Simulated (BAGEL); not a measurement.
# C2FNSe (SMILES N#CC(F)=[Se]): HF/STO-3G (density fitting with qzvpp-jkfit)

Aim: the vertical singlet–triplet gap of C2FNSe at HF/STO-3G (density fitting with qzvpp-jkfit), from 2 runs. 

The results are computed with BAGEL 1.2.2.

7 further runs of the same task are left out: 5 that didn't finish, 2 set aside as unsound or not needed. Runs told in other sessions of the task aren't counted.

### Step 1. The system as given

C2FNSe has 5 atoms, charge 0, and is taken as a singlet. As SMILES, `N#CC(F)=[Se]`. Geometry: a GFN2-xTB relaxation, a rough one for these elements and not checked as a minimum.

Bond lengths: N1–C2 1.148 Å, C2–C3 1.406 Å, C3–F4 1.334 Å, C3–Se5 1.758 Å. Angles: N1–C2–C3 176.7°, C2–C3–F4 115.6°, C2–C3–Se5 123.3°, F4–C3–Se5 121.0°.

### Step 2. A single-point energy at HF/STO-3G (density fitting with qzvpp-jkfit)

File input.json:

```json
{ "bagel": [

{
  "title": "molecule",
  "basis": "sto-3g",
  "df_basis": "qzvpp-jkfit",
  "angstrom": true,
  "geometry": [
    { "atom": "N", "xyz": [    0.685730,   -0.934110,    1.714040 ] },
    { "atom": "C", "xyz": [    0.311460,   -0.474250,    0.731390 ] },
    { "atom": "C", "xyz": [   -0.155680,    0.160570,   -0.433170 ] },
    { "atom": "F", "xyz": [   -0.269210,   -0.618980,   -1.509520 ] },
    { "atom": "Se", "xyz": [   -0.572300,    1.866770,   -0.502740 ] }
  ]
},
{
  "title": "hf"
},
{
  "title": "print",
  "file": "orbitals.molden",
  "orbitals": true
}

]}
```

Command:

```console
$ BAGEL_NUM_THREADS=1 BAGEL input.json > input.out
```

Standard output:

```text
* using 1 threads per process

  ===============================================================
  ===============================================================

  *** Geometry ***

  { "atom" : "N", "xyz" : [      1.295842,     -1.765212,      3.239066 ] },
  { "atom" : "C", "xyz" : [      0.588574,     -0.896203,      1.382127 ] },
  { "atom" : "C", "xyz" : [     -0.294193,      0.303433,     -0.818573 ] },
  { "atom" : "F", "xyz" : [     -0.508733,     -1.169703,     -2.852579 ] },
  { "atom" : "Se", "xyz" : [     -1.081490,      3.527684,     -0.950041 ] },

  Number of auxiliary basis functions:      570

  Since a DF basis is specified, we compute 2- and 3-index integrals:
    o Being stored without compression. Storage requirement is 0.007 GB

  Number of basis functions:       38
  Number of electrons      :       62

    * METHOD: MOLECULE                             0.23

  *** RHF ***

  === Nuclear Repulsion ===
   278.5968325060

      * DIIS with orbital gradients will be used.

  === RHF iteration (sto-3g) ===
      0      -2599.73619249          0.02987294           0.04
      1      -2599.79015551          0.02861441           0.04
      2      -2600.06369780          0.00198270           0.04
      3      -2600.06585502          0.00066848           0.04
      4      -2600.06626347          0.00025823           0.04
      5      -2600.06632632          0.00008770           0.04
      6      -2600.06633825          0.00003859           0.04
      7      -2600.06634057          0.00000972           0.04
      8      -2600.06634071          0.00000454           0.04
      9      -2600.06634074          0.00000184           0.04
     10      -2600.06634075          0.00000109           0.04
     11      -2600.06634075          0.00000041           0.04
     12      -2600.06634075          0.00000012           0.07
     13      -2600.06634075          0.00000005           0.04
     14      -2600.06634075          0.00000002           0.04
     15      -2600.06634075          0.00000001           0.04
    * SCF iteration converged.

    * Permanent dipole moment:
           (    0.122887,     0.045474,     0.490801) a.u.

    * METHOD: HF                                   0.82

    * METHOD: PRINT                                0.00

  ===============================================================
```

Run time: 1.3 s. Hardware: 1 thread of Arm Neoverse V2, shared host; peak memory 0.083 GiB.

### Step 3. The triplet at the same level

File job.json:

```json
{ "bagel": [

{
  "title": "molecule",
  "basis": "sto-3g",
  "df_basis": "qzvpp-jkfit",
  "angstrom": true,
  "geometry": [
    { "atom": "N", "xyz": [       0.685730,      -0.934110,       1.714040 ] },
    { "atom": "C", "xyz": [       0.311460,      -0.474250,       0.731390 ] },
    { "atom": "C", "xyz": [      -0.155680,       0.160570,      -0.433170 ] },
    { "atom": "F", "xyz": [      -0.269210,      -0.618980,      -1.509520 ] },
    { "atom": "Se", "xyz": [      -0.572300,       1.866770,      -0.502740 ] }
  ]
},

{
  "title": "uhf",
  "nopen": 2
},

{
  "title": "print",
  "file": "orbitals.molden",
  "orbitals": true
}

]}
```

Command:

```console
$ BAGEL_NUM_THREADS=1 BAGEL job.json > job.out
```

Standard output:

```text
* using 1 threads per process

  ===============================================================
  ===============================================================

  *** Geometry ***

  { "atom" : "N", "xyz" : [      1.295842,     -1.765212,      3.239066 ] },
  { "atom" : "C", "xyz" : [      0.588574,     -0.896203,      1.382127 ] },
  { "atom" : "C", "xyz" : [     -0.294193,      0.303433,     -0.818573 ] },
  { "atom" : "F", "xyz" : [     -0.508733,     -1.169703,     -2.852579 ] },
  { "atom" : "Se", "xyz" : [     -1.081490,      3.527684,     -0.950041 ] },

  Number of auxiliary basis functions:      570

  Since a DF basis is specified, we compute 2- and 3-index integrals:
    o Being stored without compression. Storage requirement is 0.007 GB

  Number of basis functions:       38
  Number of electrons      :       62

    * METHOD: MOLECULE                             0.23

  *** Open-shell HF ***

  === Nuclear Repulsion ===
   278.5968325060

      * DIIS with orbital gradients will be used.

  === UHF iteration (sto-3g) ===
      0      -2599.80987814          0.04529243           0.08
      1      -2599.90080107          0.04038970           0.08
      2      -2599.94686305          0.03483526           0.08
      3      -2600.04617961          0.00172523           0.08
      4      -2600.04886121          0.00082778           0.08
      5      -2600.05051416          0.00043729           0.08
      6      -2600.05153727          0.00032608           0.09
      7      -2600.05251051          0.00022401           0.08
      8      -2600.05368884          0.00008888           0.08
      9      -2600.05398633          0.00005293           0.07
     10      -2600.05414094          0.00003853           0.08
     11      -2600.05436105          0.00002363           0.08
     12      -2600.05447985          0.00001451           0.08
     13      -2600.05454002          0.00000535           0.08
     14      -2600.05454442          0.00000250           0.08
     15      -2600.05454460          0.00000156           0.08
     16      -2600.05454464          0.00000117           0.08
     17      -2600.05454466          0.00000083           0.07
     18      -2600.05454468          0.00000047           0.08
     19      -2600.05454468          0.00000027           0.08
     20      -2600.05454468          0.00000016           0.08
     21      -2600.05454468          0.00000011           0.08
     22      -2600.05454468          0.00000007           0.08
     23      -2600.05454468          0.00000005           0.08
     24      -2600.05454468          0.00000004           0.08
     25      -2600.05454468          0.00000003           0.08
     26      -2600.05454468          0.00000002           0.08
     27      -2600.05454468          0.00000002           0.08
     28      -2600.05454468          0.00000002           0.08
     29      -2600.05454468          0.00000001           0.08
     30      -2600.05454468          0.00000001           0.08
     31      -2600.05454468          0.00000001           0.08
    * SCF iteration converged.

    * S^2 (UHF) is 2.2209

    * Permanent dipole moment:
           (    0.311340,    -0.600557,     0.629871) a.u.

    * METHOD: UHF                                  2.58

    * METHOD: PRINT                                0.00

  ===============================================================
```

It took 3.3 s on 1 thread of Arm Neoverse V2, shared host; peak memory 0.083 GiB.

### Step 4. Results

Level: HF/STO-3G (density fitting with qzvpp-jkfit).

```
                                        quantity           value
                           singlet: total energy  -2600.06634 Eh
                          singlet: dipole moment          1.29 D
                            singlet: HOMO energy        -7.69 eV
                            singlet: LUMO energy         2.55 eV
                          singlet: HOMO–LUMO gap        10.25 eV
                           triplet: total energy  -2600.05454 Eh
                          triplet: dipole moment          2.35 D
                                   triplet: ⟨S²⟩           2.221
vertical energy of the triplet above the singlet        0.321 eV
```

In words: At this shape the triplet lies 0.32 eV (31.0 kJ/mol) above the singlet. In a minimal basis such a difference can be off by several eV, whatever the method. ⟨S²⟩ (triplet) is 2.22 where a pure triplet has 2.00: the reference is spin-contaminated.
